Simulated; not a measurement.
**ThS (CsCl type): from the first guess to the electronic structure**

What volume does ThS (CsCl type) take, and is it a metal or an insulator at this level? The pressure is brought towards zero step by step, and the electronic structure follows. This structure was made by substitution into a known type, so it needn't be the compound's stable form.

Method: DFT PBE, scalar-relativistic, plane waves, PAW.

7 further runs of the same task are left out: 7 set aside as unsound or not needed.

**1. The system as given**

Symmetry: Pm-3m, No. 221, cubic system. The conventional cell has a = 3.505 Å, b = 3.505 Å, c = 3.505 Å, α = 90.00°, β = 90.00°, γ = 90.00°. Around Th (site symmetry m-3m) lie 8 S at 3.04 Å. Around S (site symmetry m-3m) lie 8 Th at 3.04 Å.

Structure file:

```
Th S
1.0
     3.50483    0.00000    0.00000
     0.00000    3.50483    0.00000
     0.00000    0.00000    3.50483
Th S
1 1
Direct
  0.00000 0.00000 0.00000
  0.50000 0.50000 0.50000
```

**2. At the starting volume**

input.yaml reads:

```yaml
crystal:
  lattice:
    - [3.5048308801, 0.0, 0.0]
    - [0.0, 3.5048308801, 0.0]
    - [0.0, 0.0, 3.5048308801]
  atoms:
    - { symbol: Th, position: [0.0, 0.0, 0.0] }
    - { symbol: S, position: [0.5, 0.5, 0.5] }
basis:
  ecutwfc: 420
  ecutrho_ratio: 4
kpoints:
  mp_grid: { grid: [10, 10, 10] }
hamiltonian:
  xc: pbe
scf:
  occupations: { method: gaussian, width: 0.05 }
output:
  forces: true
  stress: true
  eigenvalues: true
```

Run with:

```sh
dft run input.yaml --threads 2 --pin off --max-ram 2662MiB --backend cpu --events-out ev --progress --plain --runs-dir out
```

The log of the run, shortened:

```text
Warning: RAYON_NUM_THREADS=2 ignored (pool sized by the plan → 2); use --threads N
[...]
Pseudopotentials: kind: paw
Pseudopotential: Th, paw, valence charge 12, recommended cutoff 420 eV (normal), Th.paw
Pseudopotential: S, paw, valence charge 6, recommended cutoff 420 eV (normal), S.paw
Functional definition: PBE
[...]
Crystal: 2 atoms, lattice volume = 43.053 Å³
Basis set: ecut = 420 eV, 847 PW (Γ), exchange–correlation on 48×48×48 points (8 copies of the dense FFT grid, shifted against one another)
Bands: 13, of which v1, the nominal top of the filled ones, is band 9 counted from 1 (8 counted from 0)
Symmetry: 48 space group operations
Space group: Pm-3m (ITA 221), of the structure as read, at distance tolerance 3.5e-5 Å
k-points: 56 of 1000
[...]
SCF iter   1: F=—  HF=-14138.671443 eV  |F-HF|=—  |Δ(HF+E_count)|=         —  Δρ=8.02e-3  dr2=2.27e-2  ethr=1.77e-3  ⟨swp⟩=4.7  Hψ=3675  notcnv=0
[...]
SCF iter   6: F=-14138.667293 eV  HF=-14138.667293 eV  |F-HF|=2.95e-9  |Δ(HF+E_count)|=   3.12e-7  Δρ=6.67e-6  dr2=1.01e-8  ethr=5.56e-10  ⟨swp⟩=6.5  Hψ=3637  notcnv=0
[...]
SCF converged after 6 iterations
Free energy (F): -14138.667293 eV
[...]
E sigma→0 (E₀):  -14138.666575 eV
Entropy (-TS):   -0.001435 eV (-0.717 meV/atom)
Fermi energy:    16.432799 eV
[...]
--- Forces (eV/Å), atoms counted from 1 ---
  atom   1  Th    -0.00000000     0.00000000    -0.00000000
  atom   2  S      0.00000000     0.00000000     0.00000000
[...]
--- Stress (GPa, compression-positive) ---
        2.891677       0.000000       0.000000
        0.000000       2.891677       0.000000
        0.000000       0.000000       2.891677
  P = ⅓ Tr σ = 2.8917 GPa (28.917 kbar)
--- Band table (eV; the first three rows and the last of 56) ---
  k-point 0: bands = ["-23.7116", "-1.1226", "-1.1226", "-1.1226", "1.2400", "13.0786", "13.0786", "13.0786", "13.6540", "13.6540", "17.7421", "17.7914", "17.7914"]
[...]
```

Run time: 4.9 s. Hardware: 2 threads of an x86-64 CPU, shared host; peak memory 0.36 GiB.

In short: volume 21.526 Å³/atom, pressure 2.89 GPa, a metal on this mesh.

**3. Volume 21.941 Å³/atom**

Changes to input.yaml since step 2:

```diff
@@ -2,5 +2,5 @@
   lattice:
-    - [3.5048308801, 0.0, 0.0]
-    - [0.0, 3.5048308801, 0.0]
-    - [0.0, 0.0, 3.5048308801]
+    - [3.5272095465, 0.0, 0.0]
+    - [0.0, 3.5272095465, 0.0]
+    - [0.0, 0.0, 3.5272095465]
   atoms:
```

Run with:

```sh
dft run input.yaml --threads 2 --pin off --max-ram 2662MiB --backend cpu --events-out ev --progress --plain --runs-dir out
```

The log of the run, shortened:

```text
Warning: RAYON_NUM_THREADS=2 ignored (pool sized by the plan → 2); use --threads N
[...]
[... 4 set-up lines as earlier in the session ...]
[...]
Crystal: 2 atoms, lattice volume = 43.883 Å³
Basis set: ecut = 420 eV, 847 PW (Γ), exchange–correlation on 48×48×48 points (8 copies of the dense FFT grid, shifted against one another)
Bands: 13, of which v1, the nominal top of the filled ones, is band 9 counted from 1 (8 counted from 0)
[... 2 set-up lines as earlier in the session ...]
k-points: 56 of 1000
[...]
SCF iter   1: F=—  HF=-14138.681123 eV  |F-HF|=—  |Δ(HF+E_count)|=         —  Δρ=8.13e-3  dr2=2.41e-2  ethr=1.77e-3  ⟨swp⟩=4.6  Hψ=3657  notcnv=0
[...]
SCF iter   6: F=-14138.676570 eV  HF=-14138.676570 eV  |F-HF|=4.37e-11  |Δ(HF+E_count)|=   6.56e-8  Δρ=5.88e-6  dr2=1.07e-8  ethr=5.56e-10  ⟨swp⟩=7.0  Hψ=3900  notcnv=0
[...]
SCF converged after 6 iterations
Free energy (F): -14138.676570 eV
[...]
E sigma→0 (E₀):  -14138.675958 eV
Entropy (-TS):   -0.001225 eV (-0.613 meV/atom)
Fermi energy:    16.085797 eV
[...]
--- Forces (eV/Å), atoms counted from 1 ---
  atom   1  Th    -0.00000000     0.00000000     0.00000000
  atom   2  S      0.00000000     0.00000000     0.00000000
[...]
--- Stress (GPa, compression-positive) ---
        0.722954       0.000000      -0.000000
        0.000000       0.722954      -0.000000
        0.000000      -0.000000       0.722954
  P = ⅓ Tr σ = 0.7230 GPa (7.230 kbar)
--- Band table (eV; the first three rows and the last of 56) ---
  k-point 0: bands = ["-24.0967", "-1.5172", "-1.5172", "-1.5172", "0.9890", "12.7473", "12.7473", "12.7473", "13.3840", "13.3840", "17.2226", "17.4163", "17.4163"]
[...]
```

Run time: 4.9 s. Hardware: 2 threads of an x86-64 CPU, shared host; peak memory 0.36 GiB.

Result: volume 21.941 Å³/atom, pressure 0.72 GPa, a metal on this mesh.

**4. Stepping to 22.090 Å³/atom**

Changes to input.yaml since step 3:

```diff
@@ -2,5 +2,5 @@
   lattice:
-    - [3.5272095465, 0.0, 0.0]
-    - [0.0, 3.5272095465, 0.0]
-    - [0.0, 0.0, 3.5272095465]
+    - [3.5351524611, 0.0, 0.0]
+    - [0.0, 3.5351524611, 0.0]
+    - [0.0, 0.0, 3.5351524611]
   atoms:
```

Run with:

```sh
dft run input.yaml --threads 2 --pin off --max-ram 2662MiB --backend cpu --events-out ev --progress --plain --runs-dir out
```

The log of the run, shortened:

```text
Warning: RAYON_NUM_THREADS=2 ignored (pool sized by the plan → 2); use --threads N
[...]
[... 4 set-up lines as earlier in the session ...]
[...]
Crystal: 2 atoms, lattice volume = 44.180 Å³
Basis set: ecut = 420 eV, 847 PW (Γ), exchange–correlation on 48×48×48 points (8 copies of the dense FFT grid, shifted against one another)
Bands: 13, of which v1, the nominal top of the filled ones, is band 9 counted from 1 (8 counted from 0)
[... 2 set-up lines as earlier in the session ...]
k-points: 56 of 1000
[...]
SCF iter   1: F=—  HF=-14138.681893 eV  |F-HF|=—  |Δ(HF+E_count)|=         —  Δρ=8.16e-3  dr2=2.45e-2  ethr=1.77e-3  ⟨swp⟩=4.6  Hψ=3651  notcnv=0
[...]
SCF iter   6: F=-14138.677232 eV  HF=-14138.677232 eV  |F-HF|=1.15e-9  |Δ(HF+E_count)|=   1.94e-8  Δρ=5.51e-6  dr2=1.03e-8  ethr=5.56e-10  ⟨swp⟩=6.9  Hψ=3689  notcnv=0
[...]
SCF converged after 6 iterations
Free energy (F): -14138.677232 eV
[...]
E sigma→0 (E₀):  -14138.676640 eV
Entropy (-TS):   -0.001185 eV (-0.593 meV/atom)
Fermi energy:    15.963731 eV
[...]
--- Forces (eV/Å), atoms counted from 1 ---
  atom   1  Th    -0.00000000     0.00000000     0.00000000
  atom   2  S      0.00000000     0.00000000     0.00000000
[...]
--- Stress (GPa, compression-positive) ---
       -0.008306       0.000000       0.000000
        0.000000      -0.008306      -0.000000
        0.000000      -0.000000      -0.008306
  P = ⅓ Tr σ = -0.0083 GPa (-0.083 kbar)
--- Band table (eV; the first three rows and the last of 56) ---
  k-point 0: bands = ["-24.2316", "-1.6553", "-1.6553", "-1.6553", "0.9016", "12.6319", "12.6319", "12.6319", "13.2894", "13.2894", "17.0418", "17.2851", "17.2851"]
[...]
```

Wall time 4 s (2 threads of an x86-64 CPU, shared host); peak memory 0.36 GiB.

Read off: volume 22.090 Å³/atom, pressure -0.01 GPa, no gap.

**5. Pressure against volume so far**

```csv
step,level,mesh,relaxed,volume (Å³/atom),pressure (GPa)
2,PBE,10×10×10,nothing,21.526,2.89
3,PBE,10×10×10,nothing,21.941,0.72
4,PBE,10×10×10,nothing,22.090,-0.01
```

The cell before and after:

| cell as typed | before | after | change |
| --- | --- | --- | --- |
| a (Å) | 3.505 | 3.535 | +0.9 % |
| b (Å) | 3.505 | 3.535 | +0.9 % |
| c (Å) | 3.505 | 3.535 | +0.9 % |
| volume (Å³/atom) | 21.526 | 22.090 | +2.6 % |
| shortest distance (Å) | 3.035 | 3.062 | +0.9 % |
| space group | Pm-3m | Pm-3m | same |

**6. The electronic structure**

Changes to input.yaml since step 4:

```diff
@@ -13,2 +13,7 @@
   mp_grid: { grid: [10, 10, 10] }
+  band_path:
+    path:
+      - [[0.0, 0.0, 0.0], [0.0, 0.5, 0.0], [0.5, 0.5, 0.0], [0.0, 0.0, 0.0], [0.5, 0.5, 0.5], [0.0, 0.5, 0.0]]
+      - [[0.5, 0.5, 0.5], [0.5, 0.5, 0.0]]
+    npoints: 14
 hamiltonian:
@@ -17,2 +22,3 @@
   occupations: { method: gaussian, width: 0.05 }
+  n_extra_bands: 12
 output:
@@ -21 +27,5 @@
   eigenvalues: true
+  populations: true
+  hubbard: { sites: [{ species: Th, l: f }] }
+  dos: { projected: true, de: 0.02, nscf_kmesh: { grid: [15, 15, 15] } }
+  bader: true
```

Run with:

```sh
dft run input.yaml --threads 2 --pin off --max-ram 2662MiB --backend cpu --events-out ev --progress --plain --runs-dir out
```

The log of the run:

```text
Warning: RAYON_NUM_THREADS=2 ignored (pool sized by the plan → 2); use --threads N
Th: projections on atomic orbitals take those of the free atom [Xe 4f14 5d10] 5f0 6s2 6p6 6d2 7s2, of charge +0.00 (hamiltonian.pseudopotentials.projection_atoms); the dataset's partial waves leave at most 9.8e-5 of an orbital's norm unspanned inside its sphere
scf.n_extra_bands = 12 over 9 filled bands (N_el = 18.0): the run solves 21 bands
Engine: dft, x86_64-unknown-linux-gnu
[... 4 set-up lines as earlier in the session ...]
  parameter kappa = 0.804
  parameter beta = 0.06672455060314922
  exchange = pbe_x(kappa = kappa, mu = beta*pi^2/3)
  correlation = pbe_c(beta = beta)
Crystal: 2 atoms, lattice volume = 44.180 Å³
Basis set: ecut = 420 eV, 847 PW (Γ), exchange–correlation on 48×48×48 points (8 copies of the dense FFT grid, shifted against one another)
Bands: 21, of which v1, the nominal top of the filled ones, is band 9 counted from 1 (8 counted from 0)
[... 2 set-up lines as earlier in the session ...]
k-points: 56 of 1000
Non-local potential: Th, projectors of the file, l = 0: 3, l = 1: 2, l = 2: 2, l = 3: 3
Non-local potential: S, projectors of the file, l = 0: 2, l = 1: 2, l = 2: 2
PAW form: soft (Blöchl's): semilocal exchange-correlation on the pseudo side does not see the compensation charge
PAW one-centre angular grid: Th, 590 points (default); XC on 64 Gauss nodes
PAW one-centre angular grid: S, 110 points (default); XC on 64 Gauss nodes
Initial density: superposition of atomic densities (neutral atoms: chi_scale 0, normalization atom), corrected by the library's trained network
Initial wavefunctions: pseudopotential atomic-orbital guess
Functional: x = pbe(κ = 0.804, μ = 0.2195149727645171), c = pbe(β = 0.06672455060314922)
SCF iter   1: F=—  HF=-14138.681815 eV  |F-HF|=—  |Δ(HF+E_count)|=         —  Δρ=8.14e-3  dr2=2.39e-2  ethr=1.77e-3  ⟨swp⟩=5.4  Hψ=5883  notcnv=0  defer=29
preconditioner: auto → none  [metal: Δε(μ)=0.046 eV  Ē_g=13.440 eV  σ=0.050 eV  W_gap=0.45  n_scr=6 (ndim 8)  ℏωp=22.3 eV  f_vac=0.000  D(μ)=0.82/eV (n_scr^D=6)  sad-step TF]
SCF iter   2: F=—  HF=-14138.679462 eV  |F-HF|=—  |Δ(HF+E_count)|=   2.35e-3  Δρ=5.16e-3  dr2=1.05e-2  ethr=1.33e-4  ⟨swp⟩=2.0  Hψ=2051  notcnv=0  defer=159
SCF iter   3: F=—  HF=-14138.677123 eV  |F-HF|=—  |Δ(HF+E_count)|=   2.34e-3  Δρ=4.53e-4  dr2=6.84e-5  ethr=5.82e-5  ⟨swp⟩=2.3  Hψ=1838  notcnv=0  defer=159
SCF iter   4: F=—  HF=-14138.677229 eV  |F-HF|=—  |Δ(HF+E_count)|=   1.06e-4  Δρ=9.66e-5  dr2=2.34e-6  ethr=3.80e-7  ⟨swp⟩=2.3  Hψ=1442  notcnv=0  defer=159
iter 5 did not close the SCF: its close was put off for the readings that it lacked (scf_convergence_deferred on its scf_iter line)
SCF iter   5: F=-14138.677232 eV  HF=-14138.677232 eV  |F-HF|=3.91e-8  |Δ(HF+E_count)|=   3.07e-6  Δρ=1.16e-5  dr2=5.61e-8  ethr=1.30e-8  ⟨swp⟩=2.0  Hψ=1452  notcnv=0  defer=159
SCF iter   6: F=-14138.677232 eV  HF=-14138.677232 eV  |F-HF|=2.89e-9  |Δ(HF+E_count)|=   1.36e-8  Δρ=3.77e-6  dr2=5.13e-9  ethr=3.12e-10  ⟨swp⟩=6.9  Hψ=5201  notcnv=0
SCF 1 converged in 6 iterations: F = -14138.677232 eV  dr2 = 5.13e-9
NSCF: frozen V_eff on 86 k-points
NSCF: frozen V_eff on 120 k-points
SCF converged after 6 iterations
Free energy (F): -14138.677232 eV
Harris-Foulkes:  -14138.677232 eV  (|F-HF|=2.89e-9)
Internal energy: -14138.676047 eV  (E = F + TS)
E sigma→0 (E₀):  -14138.676640 eV
Entropy (-TS):   -0.001185 eV (-0.593 meV/atom)
Fermi energy:    15.963713 eV
--- Per-component energies (eV) ---
  E_band       = 37.951774
  E_kinetic    = 335.438349
  E_local      = -332.213908  (includes V_loc(G=0)·N_el)
  E_nonlocal   = 186.571069
  E_hartree    = 83.494596
  E_xc         = -487.558831
  E_vxc        = -267.407992  (∫ρ·V_xc dr)
  E_paw        = -12649.080785  (= ΣΔE_a)
  E_vpaw       = -51.426065  (= ΣTr[D̂ρ^β])
  E_aug_tail   = 0.000001  (compensation charges beyond the density's cutoff)
  E_ewald      = -1275.326538
  E_smearing   = -0.001185  (= −TS)
  E_closure    = 0.000000  (closes the sum)
  Σ components = -14138.677232   (vs F -14138.677232, Δ=0.00e0)
--- Forces (eV/Å), atoms counted from 1 ---
  atom   1  Th    -0.00000000     0.00000000     0.00000000
  atom   2  S      0.00000000     0.00000000    -0.00000000
  max |Σ_I F_I| component: 4.70e-30 eV/Å
--- Stress (GPa, compression-positive) ---
       -0.008325       0.000000       0.000000
        0.000000      -0.008325       0.000000
        0.000000       0.000000      -0.008325
  P = ⅓ Tr σ = -0.0083 GPa (-0.083 kbar)
--- Band table (eV; the first three rows and the last of 56) ---
  k-point 0: bands = ["-24.2317", "-1.6554", "-1.6554", "-1.6554", "0.9016", "12.6320", "12.6320", "12.6320", "13.2894", "13.2894", "17.0419", "17.2850", "17.2850", "17.2850", "18.0162", "18.7174", "18.7174", "18.7174", "20.1087", "20.1087", "20.1087"]
  k-point 1: bands = ["-24.2229", "-1.9297", "-1.6367", "-1.6367", "1.1430", "11.9500", "12.5496", "12.5496", "13.3667", "13.8069", "17.1958", "17.2706", "17.2706", "17.5841", "17.9524", "18.6020", "18.6020", "18.7368", "20.2360", "20.3240", "20.3240"]
  k-point 2: bands = ["-24.1999", "-2.5026", "-1.5874", "-1.5874", "1.6516", "10.8191", "12.3302", "12.3302", "13.5925", "14.8135", "16.9328", "17.2488", "17.2488", "17.8090", "18.4503", "18.4503", "18.6165", "18.9302", "20.5566", "20.7222", "20.7222"]
  k-point 55: bands = ["-23.9647", "-2.6537", "-2.6537", "-2.6537", "2.3277", "8.9497", "8.9497", "8.9497", "17.4658", "17.4658", "17.4658", "18.0685", "18.2063", "18.2063", "18.2063", "22.0218", "22.0218", "22.0218", "22.1908", "22.1908", "22.1908"]
--- Löwdin populations: 2 sites ---
  site symbol       q [e]
     0     Th     11.9344
     1      S      5.9991
  spilling = 0.003695 (of n_electrons = 18.000000)
--- Bader charges: 2 sites ---
  site symbol  charge [e]  shift [e]
     0     Th      1.2713     0.0000
     1      S     -1.2713     0.0000
  estimated error of the sums over rays = 5.7e-4 e
--- Occupation matrices: 1 shell (Löwdin-built; ε = 2.00e-2, provisional) ---
  Th0 f_5F: site group Oh (m-3m)
  Th0 f_5F -      Tr n = 0.2855  λ = 0.022 0.022 0.022 0.053 0.053 0.053 0.059  [3× z(x2-y2) 0.33 (T2u 1.00) T2u(1.00) | 4× z3 0.25 (T1u 0.75) T1u(0.75)]
  Tr n, λ and their labels are of the run-group-symmetrised matrices; stabiliser: 96 of 96 elements of G0×{1,Θ} (closed), max defect 2.4e-16 at τ = 4.2e-3
```

Run time: 26 s. Hardware: 2 threads of an x86-64 CPU, shared host; peak memory 0.38 GiB.

This gives: volume 22.090 Å³/atom, pressure -0.01 GPa, no gap.

Levels next to the Fermi level at the named points, in eV from the Fermi level:

```
point             filled           empty
    Γ  -3.33 -2.67 -2.67  1.08 1.32 1.32
    X  -4.22 -1.37 -0.17  1.03 1.33 1.33
    M  -4.78 -3.52 -1.89  0.51 1.07 1.07
    R  -7.01 -7.01 -7.01  1.50 1.50 1.50
```

Bands that cross the Fermi level on the path (counted from 0), with the number of crossings: 8: 3, 9: 6.

Counts of states by energy window, in eV from the Fermi level:

| from | to | total | Th 5f | Th 6d | S 3p |
| --- | --- | --- | --- | --- | --- |
| -7 | -6 | 0.87 | 0.01 | 0.24 | 0.51 |
| -6 | -5 | 1.97 | 0.07 | 0.41 | 1.28 |
| -5 | -4 | 1.76 | 0.10 | 0.27 | 1.29 |
| -4 | -3 | 1.38 | 0.09 | 0.16 | 1.09 |
| -3 | -2 | 0.08 | 0.00 | 0.07 | 0.00 |
| -2 | -1 | 0.62 | 0.05 | 0.51 | 0.03 |
| -1 | 0 | 1.25 | 0.20 | 0.88 | 0.05 |
| 0 | 1 | 2.62 | 1.66 | 0.63 | 0.06 |
| 1 | 2 | 6.82 | 5.27 | 1.05 | 0.15 |
| 2 | 3 | 6.23 | 4.99 | 0.74 | 0.19 |
| 3 | 4 | 2.45 | 0.89 | 1.06 | 0.20 |


**7. Outcome**

```
                 quantity                                                                      value
              space group                                                            Pm-3m (No. 221)
        conventional cell  a = 3.535 Å, b = 3.535 Å, c = 3.535 Å, α = 90.00°, β = 90.00°, γ = 90.00°
                   volume                                                             22.090 Å³/atom
                 pressure                                                                  -0.01 GPa
                      gap                                                               none (metal)
states at the Fermi level   about 1.6 (mean within 0.5 eV; 0.98 at the level itself) per eV per cell
            Bader charges                                                        Th +1.27; S -1.27 e
```

What this shows: Over the 3 runs shown the cell moved from 21.53 to 22.09 Å³/atom, a change of +2.6 %, where the pressure is zero within 0.01 GPa. Bands cross the Fermi level, so it is a metal at this level; the largest share of the states at the Fermi level is Th 6d (45 % of the projected weight, then Th 5f with 43 %). The Bader partition leaves Th most positive, at +1.27 e. Spin–orbit coupling is left out, though the cell holds Th; in elements this heavy it can shift levels and gaps by tenths of an eV.
